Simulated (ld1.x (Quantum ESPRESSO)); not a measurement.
# Pseudopotential generation for nitrogen: PAW, PBE

Aim: build the potential from the settings below, then test how well it stands in for the atom: other configurations, scattering, ghost states and the plane-wave cutoff that it needs.

The numbers are computed with ld1.x (Quantum ESPRESSO) 7.5 (PBE, scalar-relativistic, spin-unpolarised reference atom).

### 1 Settings

The settings as typed:

```
element                 : nitrogen (N, Z = 7)
type                    : PAW
frozen core             : [He]
valence charge          : 5
reference configuration : 2s1.5 2p3.5
partial waves           : 2s (bound): rcut 0.65, rcutus 0.80 bohr; 2s channel at 1.45 Ry: rcut 0.65, rcutus 0.80 bohr; 2p (bound): rcut 1.45, rcutus 1.60 bohr; 2p channel at 2.95 Ry: rcut 1.45, rcutus 1.60 bohr; 3d channel at 0.2 Ry: rcut 1.25, rcutus 1.70 bohr
local potential         : all-electron potential smoothed inside 1.25 bohr (lloc = -1)
core correction         : Bessel-smoothed model core inside 0.70 bohr
augmentation charge     : BESSEL, radius 0.60 bohr
```

The nodes and maxima of the atom's own shells, from an earlier all-electron run, set the scale for the radii.

All-electron outer shells of the reference configuration (PBE, scalar-relativistic, ld1.x):

```tsv
shell	level (eV)	outermost node (bohr)	outermost maximum (bohr)
1s	-385.14	–	0.15
2s	-18.81	0.32	1.02
2p	-7.30	–	0.97
```

### 2 Generation

The input, N.in:

```
 &input
   title='N', zed=7., rel=1, dft='PBE', iswitch=3,
   config='[He] 2s1.5 2p3.5 3d-2',
   nld=3, rlderiv=1.85, eminld=-3.0, emaxld=5.0, deld=0.02
 /
 &inputp
   pseudotype=3, lpaw=.true., tm=.true., lloc=-1, rcloc=1.25,
   nlcc=.true., new_core_ps=.true., rcore=0.70,
   which_augfun='BESSEL', rmatch_augfun=0.60,
   file_pseudopw='N.UPF', file_wfcaegen='ae.wfc', file_wfcncgen='nc.wfc', file_beta='beta', file_chi='chi', file_wfcusgen='us.wfc'
 /
5
2S  1  0   1.50   0.00  0.65  0.80  0.0
2S  1  0   0.00   1.45  0.65  0.80  0.0
2P  2  1   3.50   0.00  1.45  1.60  0.0
2P  2  1   0.00   2.95  1.45  1.60  0.0
3D  3  2  -2.00   0.20  1.25  1.70  0.0
 &test
   configts(1)='2s1.5 2p3.5'
 /
```

Launch:

```sh
$ ld1.x < N.in > N.out
```

Output in N.out (without the banner and most projector matrices):

```text
     Program LD1 v.7.5

     !!!!!!!!!!!!!!!!!!! WARNING !!!!!!!!!!!!!!!!!!!!!!!
     Message from routine ld1_readin:
     US requires at least two energies per channel 3D
     !!!!!!!!!!!!!!!!!!!!!!!!!!!!!!!!!!!!!!!!!!!!!!!!!!!
     --------------------------- All-electron run ----------------------------

     N
     scalar relativistic calculation

     atomic number is  7.00
     dft =PBE   lsd =0 sic =0 latt =0  beta=0.20 tr2=1.0E-14
     Exchange-correlation= PBE
                           (   1   4   3   4   0   0   0)
     mesh =1085 r(mesh) =  99.89202 a.u. xmin = -7.00 dx = 0.01250
     1 Ry =  13.60569312 eV, c = 137.03599908

     n l     nl                  e(Ry)          e(Ha)          e(eV)
     1 0     1S 1( 2.00)       -28.3075       -14.1538      -385.1435
     2 0     2S 1( 1.50)        -1.3827        -0.6913       -18.8120
     2 1     2P 1( 3.50)        -0.5369        -0.2684        -7.3044

     final scf error:  8.4E-15 reached in  21 iterations

     Etot =    -108.483846 Ry,     -54.241923 Ha,   -1475.997912 eV

     Ekin =     108.264110 Ry,      54.132055 Ha,    1473.008264 eV
     Encl =    -255.281607 Ry,    -127.640803 Ha,   -3473.283204 eV
     Eh   =      51.602024 Ry,      25.801012 Ha,     702.081307 eV
     Exc  =     -13.068373 Ry,      -6.534187 Ha,    -177.804278 eV

     normalization and overlap integrals

     s(1S/1S) =  1.000000  <r> =   0.2296  <r2> =    0.0714  r(max) =   0.1483
     s(2S/2S) =  1.000000  <r> =   1.3180  <r2> =    2.1088  r(max) =   1.0167
     s(2P/2P) =  1.000000  <r> =   1.4770  <r2> =    2.8859  r(max) =   0.9671

     ------------------------ End of All-electron run ------------------------

     --------------------- Generating PAW atomic setup --------------------

      Generating local potential from pseudized AE potential:
      Matching radius rcloc =   1.2500

      Local pseudo, rcloc= 1.257 Estimated cut-off energy=    15.41 Ry

      Computing core charge for nlcc:

       r > 0.71 : true rho core
      Core charge pseudized with two Bessel functions
      Integrated core pseudo-charge :   0.35
      Wfc-us  2S rcutus= 0.802  Estimated cut-off energy=    65.33 Ry
      Wfc-us  2S rcutus= 0.802  Estimated cut-off energy=    69.32 Ry
      Wfc-us  2P rcutus= 1.615  Estimated cut-off energy=    29.95 Ry
      Wfc-us  2P rcutus= 1.615  Estimated cut-off energy=    60.46 Ry
      Wfc-us  3D rcutus= 1.697  Estimated cut-off energy=    35.41 Ry

     Required augmentation: BESSEL   radius:    0.600000
     Suggested rho cutoff for augmentation: 274.46 Ry

     Estimated PAW energy =  -27.186850 Ryd

     The PAW screened D coefficients
     0.67231     0.86955     0.00000     0.00000     0.00000
     0.86955     1.11471     0.00000     0.00000     0.00000
     0.00000     0.00000    -0.53276    -0.31306     0.00000
     0.00000     0.00000    -0.31306    -1.83193     0.00000
     0.00000     0.00000     0.00000     0.00000    -0.01013

     The PAW descreened D coefficients (US)
     0.81315     1.00805     0.00000     0.00000     0.00000
     1.00805     1.24165     0.00000     0.00000     0.00000
     0.00000     0.00000     1.11244    -0.36122     0.00000
     0.00000     0.00000    -0.36122    -3.51167     0.00000
     0.00000     0.00000     0.00000     0.00000    -0.03135

     ------------------- End of pseudopotential generation -------------------

     [... the all-electron block is printed once more ...]


     Computing logarithmic derivative in   1.84109
     Computing logarithmic derivative in   1.84109
     Computing the partial wave expansion
     R is outside the sphere for l=    0 j= 0.00
     R is outside the sphere for l=    0 j= 0.00
     R is outside the sphere for l=    1 j= 0.00
     R is outside the sphere for l=    1 j= 0.00
     R is outside the sphere for l=    2 j= 0.00

     ---------------------- Testing the pseudopotential ----------------------

     N
     scalar relativistic calculation

     atomic number is  7.00   valence charge is  5.00
     dft = SLA  PW   PBX  PBC   lsd =0 sic =0 latt =0  beta=0.20 tr2=1.0E-14
     mesh =1085 r(mesh) =  99.89202 xmin = -7.00 dx = 0.01250

     n l     nl             e AE (Ry)        e PS (Ry)    De AE-PS (Ry)
     1 0     2S   1( 1.50)       -1.38266       -1.38267        0.00001
     2 1     2P   1( 3.50)       -0.53687       -0.53687        0.00000

     eps = 3.2E-15  iter =  4

     Etot =    -108.483846 Ry,     -54.241923 Ha,   -1475.997912 eV
     Etotps =   -27.186872 Ry,     -13.593436 Ha,    -369.896243 eV

     Ekin =      19.981154 Ry,       9.990577 Ha,     271.857449 eV
     Encl =     -50.342821 Ry,     -25.171410 Ha,    -684.948971 eV
     Ehrt =      16.243165 Ry,       8.121583 Ha,     220.999519 eV
     Ecxc =     -13.068371 Ry,      -6.534185 Ha,    -177.804241 eV
     (Ecc =      -0.482530 Ry,      -0.241265 Ha,      -6.565148 eV)

     ---------------------- End of pseudopotential test ----------------------
```

Wall time 2.5 s (1 thread, shared host). This counts the later configuration tests of the new file too.

Partial waves on a coarse radial grid (AE all-electron, PS pseudo):

| r (bohr) | 2s AE | 2s PS | 2p AE | 2p PS |
| --- | --- | --- | --- | --- |
| 0.085 | -0.3673 | 0.0617 | 0.0554 | 0.0123 |
| 0.170 | -0.3452 | 0.1305 | 0.1693 | 0.0483 |
| 0.255 | -0.1665 | 0.2115 | 0.2965 | 0.1054 |
| 0.340 | 0.0575 | 0.3065 | 0.4160 | 0.1793 |
| 0.425 | 0.2747 | 0.4133 | 0.5192 | 0.2648 |
| 0.510 | 0.4626 | 0.5259 | 0.6035 | 0.3559 |
| 0.595 | 0.6144 | 0.6358 | 0.6697 | 0.4467 |
| 0.680 | 0.7294 | 0.7334 | 0.7189 | 0.5315 |
| 0.765 | 0.8103 | 0.8104 | 0.7526 | 0.6058 |
| 0.850 | 0.8618 | 0.8618 | 0.7728 | 0.6661 |
| 0.935 | 0.8887 | 0.8887 | 0.7817 | 0.7105 |
| 1.020 | 0.8957 | 0.8957 | 0.7813 | 0.7386 |
| 1.105 | 0.8874 | 0.8874 | 0.7736 | 0.7513 |
| 1.190 | 0.8673 | 0.8673 | 0.7601 | 0.7507 |
| 1.275 | 0.8386 | 0.8386 | 0.7422 | 0.7395 |
| 1.360 | 0.8038 | 0.8038 | 0.7210 | 0.7209 |
| 1.445 | 0.7650 | 0.7650 | 0.6974 | 0.6978 |
| 1.530 | 0.7238 | 0.7238 | 0.6723 | 0.6723 |
| 1.615 | 0.6815 | 0.6815 | 0.6461 | 0.6461 |
| 1.700 | 0.6389 | 0.6389 | 0.6193 | 0.6193 |
| 1.785 | 0.5969 | 0.5969 | 0.5924 | 0.5924 |
| 1.870 | 0.5559 | 0.5559 | 0.5656 | 0.5656 |
| 1.955 | 0.5164 | 0.5164 | 0.5391 | 0.5391 |
| 2.040 | 0.4785 | 0.4785 | 0.5132 | 0.5132 |
| 2.125 | 0.4426 | 0.4426 | 0.4880 | 0.4880 |
| 2.210 | 0.4086 | 0.4086 | 0.4635 | 0.4635 |

(Continued in part 2 of 2.)
